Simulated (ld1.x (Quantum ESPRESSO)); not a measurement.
# An RRKJ potential for hafnium, from input to tests, part 2 of 2

Do these settings give a usable potential? It is generated, then checked for transferability, scattering, ghosts and hardness.

ld1.x (Quantum ESPRESSO) 7.5; PBE, scalar-relativistic. Earlier steps stand in the parts before.

## 3. Transferability test

Hf.test.in

```
 &input
   title='Hf', zed=72., rel=1, dft='PBE', iswitch=2,
   config='[Xe] 4f14 5d3 6s1 6p0'
 /
 &test
   file_pseudo='Hf.UPF', nconf=8,
   configts(1)='5d3 6s1 6p0',
   configts(2)='5d2 6s2 6p0',
   configts(3)='5d2 6s1 6p0',
   configts(4)='5d2 6s0 6p0',
   configts(5)='5d2 6s0 6p1',
   configts(6)='5d2 6s0 6p2',
   configts(7)='5d2 6s1 6p1',
   configts(8)='5d2 6s1.5 6p0'
 /
```

On the command line:

```bash
$ ld1.x < Hf.test.in > Hf.test.out
```

Hf.test.out, the pseudopotential blocks, each with the warnings that came before it:

```text
     ---------------------- Testing the pseudopotential ----------------------

     Hf
     scalar relativistic calculation

     atomic number is 72.00   valence charge is  4.00
     dft =PBE   lsd =0 sic =0 latt =0  beta=0.20 tr2=1.0E-14
     mesh =1271 r(mesh) =  99.31870 xmin = -7.00 dx = 0.01250

     n l     nl             e AE (Ry)        e PS (Ry)    De AE-PS (Ry)
     3 2     5D   1( 3.00)       -0.14602       -0.14602       -0.00000
     1 0     6S   1( 1.00)       -0.34816       -0.34816        0.00000
     2 1     6P   1( 0.00)       -0.09394       -0.09394        0.00000

     eps = 5.6E-16  iter = 12

     Etot =  -30156.252406 Ry,  -15078.126203 Ha, -410296.715970 eV
     Etotps =   -28.513194 Ry,     -14.256597 Ha,    -387.941768 eV

     Ekin =       6.486840 Ry,       3.243420 Ha,      88.257948 eV
     Encl =     -14.627094 Ry,      -7.313547 Ha,    -199.011754 eV
     Ehrt =       5.040985 Ry,       2.520492 Ha,      68.586090 eV
     Ecxc =     -25.794899 Ry,     -12.897449 Ha,    -350.957476 eV
     (Ecc =     -22.942567 Ry,     -11.471283 Ha,    -312.149526 eV)
     Epseu=       0.380975 Ry,       0.190487 Ha,       5.183424 eV

     ---------------------- End of pseudopotential test ----------------------

     Warning: n=2, l=1 expected 0 nodes, found 1
     ---------------------- Testing the pseudopotential ----------------------

     Hf
     scalar relativistic calculation

     atomic number is 72.00   valence charge is  4.00
     dft =PBE   lsd =0 sic =0 latt =0  beta=0.20 tr2=1.0E-14
     mesh =1271 r(mesh) =  99.31870 xmin = -7.00 dx = 0.01250

     n l     nl             e AE (Ry)        e PS (Ry)    De AE-PS (Ry)
     3 2     5D   1( 2.00)       -0.19761       -0.20222        0.00461
     1 0     6S   1( 2.00)       -0.37544       -0.37459       -0.00085
     2 1     6P   1( 0.00)       -0.10262       -0.10262        0.00000

     eps = 3.0E-15  iter =  9

     Etot =  -30156.442974 Ry,  -15078.221487 Ha, -410299.308785 eV
     Etotps =   -28.701727 Ry,     -14.350863 Ha,    -390.506888 eV
     dEtot_ae =      -0.190568 Ry
     dEtot_ps =      -0.188533 Ry,   Delta E=      -0.002036 Ry

     Ekin =       5.129483 Ry,       2.564742 Ha,      69.790173 eV
     Encl =     -13.914952 Ry,      -6.957476 Ha,    -189.322568 eV
     Ehrt =       4.882146 Ry,       2.441073 Ha,      66.424985 eV
     Ecxc =     -25.602490 Ry,     -12.801245 Ha,    -348.339618 eV
     (Ecc =     -22.942567 Ry,     -11.471283 Ha,    -312.149526 eV)
     Epseu=       0.804086 Ry,       0.402043 Ha,      10.940142 eV

     ---------------------- End of pseudopotential test ----------------------

     ---------------------- Testing the pseudopotential ----------------------

     Hf
     scalar relativistic calculation

     atomic number is 72.00   valence charge is  4.00
     dft =PBE   lsd =0 sic =0 latt =0  beta=0.20 tr2=1.0E-14
     mesh =1271 r(mesh) =  99.31870 xmin = -7.00 dx = 0.01250

     n l     nl             e AE (Ry)        e PS (Ry)    De AE-PS (Ry)
     3 2     5D   1( 2.00)       -0.67663       -0.68397        0.00734  !
     1 0     6S   1( 1.00)       -0.80664       -0.80769        0.00105
     2 1     6P   1( 0.00)       -0.46737       -0.46737        0.00000

     eps = 9.0E-15  iter =  7

     Etot =  -30155.856735 Ry,  -15077.928367 Ha, -410291.332597 eV
     Etotps =   -28.115224 Ry,     -14.057612 Ha,    -382.527115 eV
     dEtot_ae =       0.395671 Ry
     dEtot_ps =       0.397970 Ry,   Delta E=      -0.002299 Ry

     Ekin =       5.446970 Ry,       2.723485 Ha,      74.109796 eV
     Encl =     -11.925750 Ry,      -5.962875 Ha,    -162.258092 eV
     Ehrt =       3.163662 Ry,       1.581831 Ha,      43.043820 eV
     Ecxc =     -25.286002 Ry,     -12.643001 Ha,    -344.033580 eV
     (Ecc =     -22.942567 Ry,     -11.471283 Ha,    -312.149526 eV)
     Epseu=       0.485895 Ry,       0.242948 Ha,       6.610941 eV

     ---------------------- End of pseudopotential test ----------------------

     ---------------------- Testing the pseudopotential ----------------------

     Hf
     scalar relativistic calculation

     atomic number is 72.00   valence charge is  4.00
     dft =PBE   lsd =0 sic =0 latt =0  beta=0.20 tr2=1.0E-14
     mesh =1271 r(mesh) =  99.31870 xmin = -7.00 dx = 0.01250

     n l     nl             e AE (Ry)        e PS (Ry)    De AE-PS (Ry)
     3 2     5D   1( 2.00)       -1.22774       -1.24060        0.01286  !
     1 0     6S   1( 0.00)       -1.28626       -1.29056        0.00430
     2 1     6P   1( 0.00)       -0.88327       -0.88327        0.00000

     eps = 9.6E-15  iter =  6

     Etot =  -30154.814546 Ry,  -15077.407273 Ha, -410277.152887 eV
     Etotps =   -27.070144 Ry,     -13.535072 Ha,    -368.308068 eV
     dEtot_ae =       1.437860 Ry
     dEtot_ps =       1.443050 Ry,   Delta E=      -0.005190 Ry

     Ekin =       5.660776 Ry,       2.830388 Ha,      77.018782 eV
     Encl =      -9.527679 Ry,      -4.763840 Ha,    -129.630681 eV
     Ehrt =       1.722809 Ry,       0.861405 Ha,      23.440011 eV
     Ecxc =     -24.926049 Ry,     -12.463025 Ha,    -339.136180 eV
     (Ecc =     -22.942567 Ry,     -11.471283 Ha,    -312.149526 eV)

     ---------------------- End of pseudopotential test ----------------------

     BEWARE! Errors in PS-KS equations
     Warning: n=3, l=2 expected 0 nodes, found 1
     ---------------------- Testing the pseudopotential ----------------------

     Hf
     scalar relativistic calculation

     atomic number is 72.00   valence charge is  4.00
     dft =PBE   lsd =0 sic =0 latt =0  beta=0.20 tr2=1.0E-14
     mesh =1271 r(mesh) =  99.31870 xmin = -7.00 dx = 0.01250

     n l     nl             e AE (Ry)        e PS (Ry)    De AE-PS (Ry)
     3 2     5D   1( 2.00)       -0.76073       -1.24060        0.47987  !
     1 0     6S   1( 0.00)       -0.86782       -1.12816        0.26034  !
     2 1     6P   1( 1.00)       -0.51939       -0.51939        0.00000

     eps = 2.0E-15  iter = 20

     Etot =  -30155.512868 Ry,  -15077.756434 Ha, -410286.654050 eV
     Etotps =   -27.589533 Ry,     -13.794766 Ha,    -375.374717 eV
     dEtot_ae =       0.739537 Ry
     dEtot_ps =       0.923661 Ry,   Delta E=      -0.184124 Ry

     Ekin =       5.141387 Ry,       2.570693 Ha,      69.952133 eV
     Encl =      -9.527679 Ry,      -4.763840 Ha,    -129.630681 eV
     Ehrt =       1.722809 Ry,       0.861405 Ha,      23.440011 eV
     Ecxc =     -24.926049 Ry,     -12.463025 Ha,    -339.136180 eV
     (Ecc =     -22.942567 Ry,     -11.471283 Ha,    -312.149526 eV)

     ---------------------- End of pseudopotential test ----------------------

     BEWARE! Errors in PS-KS equations
     Warning: n=1, l=0 expected 0 nodes, found 1
     ---------------------- Testing the pseudopotential ----------------------

     Hf
     scalar relativistic calculation

     atomic number is 72.00   valence charge is  4.00
     dft =PBE   lsd =0 sic =0 latt =0  beta=0.20 tr2=1.0E-14
     mesh =1271 r(mesh) =  99.31870 xmin = -7.00 dx = 0.01250

     n l     nl             e AE (Ry)        e PS (Ry)    De AE-PS (Ry)
     3 2     5D   1( 2.00)       -0.36405       -1.24060        0.87655  !
     1 0     6S   1( 0.00)       -0.49686       -0.64592        0.14906  !
     2 1     6P   1( 2.00)       -0.19323       -0.19323        0.00000

     eps = 8.0E-15  iter = 24

     Etot =  -30155.865133 Ry,  -15077.932567 Ha, -410291.446864 eV
     Etotps =   -27.456606 Ry,     -13.728303 Ha,    -373.566153 eV
     dEtot_ae =       0.387272 Ry
     dEtot_ps =       1.056588 Ry,   Delta E=      -0.669316 Ry

     Ekin =       5.274314 Ry,       2.637157 Ha,      71.760692 eV
     Encl =      -9.527679 Ry,      -4.763839 Ha,    -129.630676 eV
     Ehrt =       1.722809 Ry,       0.861404 Ha,      23.440010 eV
     Ecxc =     -24.926049 Ry,     -12.463025 Ha,    -339.136179 eV
     (Ecc =     -22.942567 Ry,     -11.471283 Ha,    -312.149526 eV)

     ---------------------- End of pseudopotential test ----------------------

     BEWARE! Errors in PS-KS equations
     ---------------------- Testing the pseudopotential ----------------------

     Hf
     scalar relativistic calculation

     atomic number is 72.00   valence charge is  4.00
     dft =PBE   lsd =0 sic =0 latt =0  beta=0.20 tr2=1.0E-14
     mesh =1271 r(mesh) =  99.31870 xmin = -7.00 dx = 0.01250

     n l     nl             e AE (Ry)        e PS (Ry)    De AE-PS (Ry)
     3 2     5D   1( 2.00)       -0.28503       -0.68397        0.39894  !
     1 0     6S   1( 1.00)       -0.44109       -0.80769        0.36660  !
     2 1     6P   1( 1.00)       -0.15157       -0.15157        0.00000

     eps = 7.5E-15  iter = 29

     Etot =  -30156.161789 Ry,  -15078.080895 Ha, -410295.483069 eV
     Etotps =   -28.266797 Ry,     -14.133399 Ha,    -384.589366 eV
     dEtot_ae =       0.090616 Ry
     dEtot_ps =       0.246397 Ry,   Delta E=      -0.155781 Ry

     Ekin =       5.295397 Ry,       2.647698 Ha,      72.047547 eV
     Encl =     -11.925750 Ry,      -5.962875 Ha,    -162.258095 eV
     Ehrt =       3.163662 Ry,       1.581831 Ha,      43.043821 eV
     Ecxc =     -25.286002 Ry,     -12.643001 Ha,    -344.033581 eV
     (Ecc =     -22.942567 Ry,     -11.471283 Ha,    -312.149526 eV)
     Epseu=       0.485895 Ry,       0.242948 Ha,       6.610943 eV

     ---------------------- End of pseudopotential test ----------------------

     ---------------------- Testing the pseudopotential ----------------------

     Hf
     scalar relativistic calculation

     atomic number is 72.00   valence charge is  4.00
     dft =PBE   lsd =0 sic =0 latt =0  beta=0.20 tr2=1.0E-14
     mesh =1271 r(mesh) =  99.31870 xmin = -7.00 dx = 0.01250

     n l     nl             e AE (Ry)        e PS (Ry)    De AE-PS (Ry)
     3 2     5D   1( 2.00)       -0.42688       -0.43262        0.00574  !
     1 0     6S   1( 1.50)       -0.58420       -0.58420        0.00001
     2 1     6P   1( 0.00)       -0.27724       -0.27724        0.00000

     eps = 3.0E-15  iter =  9

     Etot =  -30156.203808 Ry,  -15078.101904 Ha, -410296.054760 eV
     Etotps =   -28.462677 Ry,     -14.231339 Ha,    -387.254452 eV
     dEtot_ae =       0.048598 Ry
     dEtot_ps =       0.050517 Ry,   Delta E=      -0.001919 Ry

     Ekin =       5.302285 Ry,       2.651143 Ha,      72.141264 eV
     Encl =     -12.976778 Ry,      -6.488389 Ha,    -176.558052 eV
     Ehrt =       3.999953 Ry,       1.999977 Ha,      54.422136 eV
     Ecxc =     -25.451859 Ry,     -12.725930 Ha,    -346.290185 eV
     (Ecc =     -22.942567 Ry,     -11.471283 Ha,    -312.149526 eV)
     Epseu=       0.663721 Ry,       0.331861 Ha,       9.030386 eV

     ---------------------- End of pseudopotential test ----------------------
```

3 tests gave no usable energy difference (5d2 6s0 6p1; 5d2 6s0 6p2; 5d2 6s1 6p1).

The tests as a table, with energies relative to 5d3 6s1 6p0. A star marks tests that logged a warning.

| valence configuration | charge | ΔE all-electron (eV) | error AE − PS (meV) |
| --- | --- | --- | --- |
| 5d2 6s2 6p0 * | 0 | -2.593 | -28 |
| 5d2 6s1 6p0 | +1 | 5.383 | -31 |
| 5d2 6s0 6p0 | +2 | 19.563 | -71 |
| 5d2 6s1.5 6p0 | +0.5 | 0.661 | -26 |

## 4. Scattering by logarithmic derivatives

Taken from the files of the generation run. The phase is arctan(r·u′/u) with u = r·R, unwrapped, with energies in Ry. A pole is an energy at which the radial function vanishes at the test radius. The pseudo phase is shifted by a multiple of π to meet the all-electron one at the reference energy. Levels narrower than the energy grid can be missing from the poles. The last column is the largest difference on the grid between −1 and +1 Ry.

```tsv
channel	radius (bohr)	reference (Ry)	poles AE	poles PS	window around the reference with phases within 0.05 rad (Ry)	largest difference near zero (rad)
s	4.50	-0.35	-0.06, 2.50	-0.06, 2.48	below 0.9	0.030
p	4.50	-0.09	0.55, 3.34	-0.39, 0.56, 3.28	-0.4 to 1.5	3.139
d	4.50	-0.15	-0.05, 1.73, 4.84	-0.05, 1.73, 4.80	below 3.0	0.002
```

Phases (rad) along the scan:

```tsv
E (Ry)	p AE	p PS	d AE	d PS
-2.00	1.403	4.544	1.413	1.413
-1.52	1.373	4.514	1.389	1.389
-1.04	1.319	4.459	1.349	1.349
-0.56	1.173	4.308	1.249	1.249
-0.08	-0.280	-0.280	-1.480	-1.480
0.40	-1.501	-1.497	-2.069	-2.070
0.88	-1.680	-1.673	-4.132	-4.133
1.36	-1.899	-1.879	-4.610	-4.611
1.84	-3.628	-3.496	-4.735	-4.735
2.32	-4.510	-4.506	-4.835	-4.837
2.80	-4.643	-4.646	-5.070	-5.081
3.28	-4.706	-4.712	-7.181	-7.223
3.76	-4.756	-4.767	-7.694	-7.700
4.24	-4.814	-4.845	-7.793	-7.796
4.72	-4.935	-5.109	-7.844	-7.847
```

## 5. Cutoff and ghost test in a Bessel basis

This step uses the generator's waves and projectors in a separate script. Basis: spherical Bessel functions vanishing at 20 bohr, q² up to the cutoff; potential fixed at the reference.

All-electron valence levels (Ry): 6s -0.3482, 6p -0.0939, 5d -0.1460. The lowest levels of each channel (Ry) by cutoff; the last column sums, over occupied levels, occupation times the distance from the level at 400 Ry. A positive value at high cutoff is not a bound level.

```tsv
cutoff (Ry)	s #1	s #2	p #1	p #2	d #1	f #1	Σ f·Δε (mRy)
8	-0.8515	-0.2657	-0.0939	0.0414	-0.0397	0.0959	401.4
12	-1.7322	-0.3387	-0.0939	-0.0375	-0.0981	0.0959	153.1
18	-2.0386	-0.3479	-0.3391	-0.0939	-0.1374	0.0959	26.0
21	-2.0545	-0.3481	-0.3719	-0.0939	-0.1427	0.0959	10.0
25	-2.0573	-0.3481	-0.3890	-0.0939	-0.1450	0.0959	3.2
30	-2.0575	-0.3482	-0.3920	-0.0939	-0.1459	0.0959	0.4
40	-2.0579	-0.3482	-0.3921	-0.0939	-0.1460	0.0959	0.1
400	-2.0581	-0.3482	-0.3925	-0.0939	-0.1460	0.0959	0.0
```

The sum stays within 10 mRy from 25 Ry and within 1 mRy from 30 Ry. The sum leaves out empty levels, which can need more. Ghost test: ghost states, bound below the all-electron valence or empty levels of the same l: s at -28.0 eV, p at -5.3 eV.

## 6. Summary of results

The summary covers parts 1 to 2.

```
                                                quantity                                        value
               cutoffs for 10 and 1 mRy, occupied levels                              25 Ry and 30 Ry
                                            bound ghosts                s at -28.00 eV, p at -5.34 eV
                            largest test error (AE − PS)  -71 meV, for 5d2 6s0 6p0 (3 tests unsolved)
largest phase difference near zero energy, channels read                                    3.139 rad
```

In words: It has a bound ghost (s, p), a state that the atom doesn't have, and that rules the file out. By total energies transferability is fair where solved: the largest error is 71 meV on 19.6 eV, for 5d2 6s0 6p0. Of the tests 3 gave no usable energy difference, which is a warning in itself. The potential is soft on the atom at that tolerance: the looser tolerance needs 25 Ry. The slowest occupied level is 5d: taken alone it needs 30 Ry to come within 1 mRy, against 18 Ry for 6s. Of the channels read, p scatters worst near zero energy, by up to 3.14 rad. A step near π is an extra or missing state, not a misfit of shape. The pseudo curves have a pole with no partner nearby in the atom's: p at -0.39 Ry.

The run behind this took 2.1 s on one thread of Arm Neoverse V1. The machine was shared with other jobs, which can slow a run.
